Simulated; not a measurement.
# Cu started in the widest void in zincblende BeSe, 65 atoms, charge +1

Wanted: path and barrier of the jump (PBEsol and HSE06).

Program: an electronic-structure code, PAW, plane waves. These are calculated values, not measurements.

### 1 The starting cell

65 atoms (32 Be, 32 Se, 1 Cu); a = 10.258 Å, b = 10.258 Å, c = 10.258 Å, α = 90.00°, β = 90.00°, γ = 90.00°. All atoms were shaken off their sites by about 0.02 Å along each axis. Defect site 1: (0.375, 0.375, 0.375).

Steps to follow: (2) PBEsol relaxation at the single k point (¼, ¼, ¼), on 1 × NVIDIA GB200 with 8 threads of Arm Neoverse-V2; (3) HSE06 single point at the single k point (¼, ¼, ¼), on 1 × NVIDIA GB200 with 8 threads of Arm Neoverse-V2; (4) PBEsol band at the single k point (¼, ¼, ¼), on 1 × NVIDIA GB200 with 8 threads of Arm Neoverse-V2; (5) HSE06 single point at the single k point (¼, ¼, ¼), on 1 × NVIDIA GB200 with 8 threads of Arm Neoverse-V2.

### 2 Relaxing the atoms with PBEsol

File in.yaml:

```yaml
crystal:
  lattice:
    - [10.257643, 0.000000, 0.000000]
    - [0.000000, 10.257643, 0.000000]
    - [0.000000, 0.000000, 10.257643]
  atoms:
    - { symbol: Be, position: [0.002939, 0.000080, 0.999582] }
    - { symbol: Be, position: [0.000986, 0.001415, 0.497124] }
    - { symbol: Be, position: [0.000537, 0.498289, 0.999283] }
    - { symbol: Be, position: [0.002060, 0.502012, 0.502784] }
    - { symbol: Be, position: [0.498776, 0.998749, 0.999961] }
    - { symbol: Be, position: [0.499056, 0.999653, 0.500511] }
    - { symbol: Be, position: [0.499001, 0.503107, 0.000032] }
    - { symbol: Be, position: [0.493829, 0.498008, 0.498219] }
    - { symbol: Be, position: [0.247720, 0.247622, 0.998385] }
    - { symbol: Be, position: [0.249963, 0.247174, 0.499939] }
    - { symbol: Be, position: [0.247738, 0.747437, 0.001545] }
    - { symbol: Be, position: [0.247170, 0.749394, 0.501856] }
    - { symbol: Be, position: [0.748496, 0.247692, 0.999821] }
    - { symbol: Be, position: [0.749713, 0.251352, 0.501667] }
    - { symbol: Be, position: [0.751335, 0.752269, 0.999204] }
    - { symbol: Be, position: [0.749993, 0.749139, 0.501268] }
    - { symbol: Be, position: [0.251777, 0.000619, 0.251414] }
    - { symbol: Be, position: [0.251842, 0.995510, 0.750631] }
    - { symbol: Be, position: [0.249877, 0.502958, 0.250076] }
    - { symbol: Be, position: [0.251854, 0.502961, 0.750407] }
    - { symbol: Be, position: [0.752047, 0.000846, 0.251105] }
    - { symbol: Be, position: [0.749674, 0.001820, 0.749053] }
    - { symbol: Be, position: [0.745958, 0.500262, 0.250119] }
    - { symbol: Be, position: [0.746872, 0.500432, 0.747697] }
    - { symbol: Be, position: [0.001476, 0.251334, 0.248338] }
    - { symbol: Be, position: [0.002007, 0.249201, 0.748134] }
    - { symbol: Be, position: [0.000751, 0.749374, 0.250571] }
    - { symbol: Be, position: [0.998128, 0.749023, 0.752275] }
    - { symbol: Be, position: [0.499226, 0.249441, 0.252099] }
    - { symbol: Be, position: [0.502581, 0.251541, 0.750304] }
    - { symbol: Be, position: [0.497930, 0.750674, 0.250955] }
    - { symbol: Be, position: [0.498974, 0.753011, 0.747558] }
    - { symbol: Se, position: [0.126529, 0.125494, 0.122032] }
    - { symbol: Se, position: [0.124583, 0.125798, 0.624990] }
    - { symbol: Se, position: [0.123945, 0.628204, 0.124194] }
    - { symbol: Se, position: [0.126494, 0.624964, 0.621770] }
    - { symbol: Se, position: [0.625621, 0.124548, 0.128173] }
    - { symbol: Se, position: [0.621851, 0.122554, 0.623664] }
    - { symbol: Se, position: [0.621377, 0.623506, 0.125136] }
    - { symbol: Se, position: [0.623214, 0.624381, 0.627237] }
    - { symbol: Se, position: [0.371800, 0.379426, 0.127659] }
    - { symbol: Se, position: [0.377903, 0.374241, 0.626879] }
    - { symbol: Se, position: [0.376426, 0.875233, 0.129196] }
    - { symbol: Se, position: [0.372946, 0.871441, 0.622706] }
    - { symbol: Se, position: [0.876278, 0.375851, 0.125759] }
    - { symbol: Se, position: [0.878097, 0.374907, 0.626986] }
    - { symbol: Se, position: [0.875391, 0.875894, 0.123024] }
    - { symbol: Se, position: [0.873464, 0.875343, 0.625759] }
    - { symbol: Se, position: [0.373455, 0.123019, 0.373465] }
    - { symbol: Se, position: [0.374057, 0.125951, 0.876303] }
    - { symbol: Se, position: [0.375182, 0.625375, 0.371729] }
    - { symbol: Se, position: [0.378895, 0.624742, 0.873683] }
    - { symbol: Se, position: [0.879006, 0.127333, 0.375146] }
    - { symbol: Se, position: [0.876805, 0.124799, 0.873268] }
    - { symbol: Se, position: [0.873693, 0.623365, 0.376919] }
    - { symbol: Se, position: [0.874333, 0.629699, 0.873186] }
    - { symbol: Se, position: [0.127133, 0.378037, 0.374600] }
    - { symbol: Se, position: [0.122028, 0.373223, 0.875308] }
    - { symbol: Se, position: [0.124992, 0.874905, 0.370591] }
    - { symbol: Se, position: [0.123602, 0.876632, 0.875432] }
    - { symbol: Se, position: [0.629759, 0.375293, 0.376970] }
    - { symbol: Se, position: [0.624314, 0.376745, 0.874133] }
    - { symbol: Se, position: [0.626437, 0.876012, 0.372010] }
    - { symbol: Se, position: [0.623505, 0.874979, 0.874116] }
    - { symbol: Cu, position: [0.375207, 0.369895, 0.377658] }
  symmetry: { detect: false }
kpoints:
  mp_grid: { grid: [1, 1, 1], shift: [0.25, 0.25, 0.25] }
hamiltonian:
  xc: pbesol
total_charge: 1
scf:
  occupations: { method: fermi_dirac, width: 0.01 }
relax:
  f_tol: 0.03
  max_steps: 80
  escape_saddle: false
  adjacent_minimum: "off"
output:
  forces: true
  eigenvalues: true
  populations: true
  charged_corrections: { epsilon: 7 }
```

Run with:

```bash
$ dft run in.yaml --threads 8 --pin off --max-ram 118750MiB --runs-dir r --events-out ev --progress --plain --backend cuda --devices 0, --max-vram 170GiB
```

After this run come: HSE06 on the final geometry; Elastic band between the two sites; HSE06 on the same atoms.

Q: Predict the outcome of this session. Wanted: for each run, top filled to lowest empty.

The runs gave:

| level | time | top filled to lowest empty (eV) |
| --- | --- | --- |
| PBEsol, relaxation | 4.6 s (GPU) | 2.73 |
| HSE06 | 19 s (GPU) | 3.86 |
| HSE06, at the band's top | 20 s (GPU) | 3.94 |

```
                   quantity                             value
                 relaxation  5 recorded steps, 0.68 eV gained
              largest shift                      0.17 Å (Be8)
barrier forwards, backwards                     0.36, 0.15 eV
                       jump                      Cu by 2.20 Å
            band iterations                                 4
    top less start by HSE06                           0.44 eV
```

**What this shows.** The relaxation lowers the energy by 0.68 eV; the largest shift is 0.17 Å (Be8). The PBEsol barrier is 0.36 eV forwards and 0.15 eV back, about 14 times kT at 300 K, without charge corrections. The cell's size and k points aren't converged for it. The program's check left the order of the top open. On the same two geometries HSE06 gives 0.44 eV. At the same k points, PBEsol gives a spacing 1.12 eV smaller than the 3.86 eV of HSE06. In a defect cell this spacing can involve defect levels, so it need not be the gap. No spin–orbit coupling is included; with elements this heavy it would shift the edges.
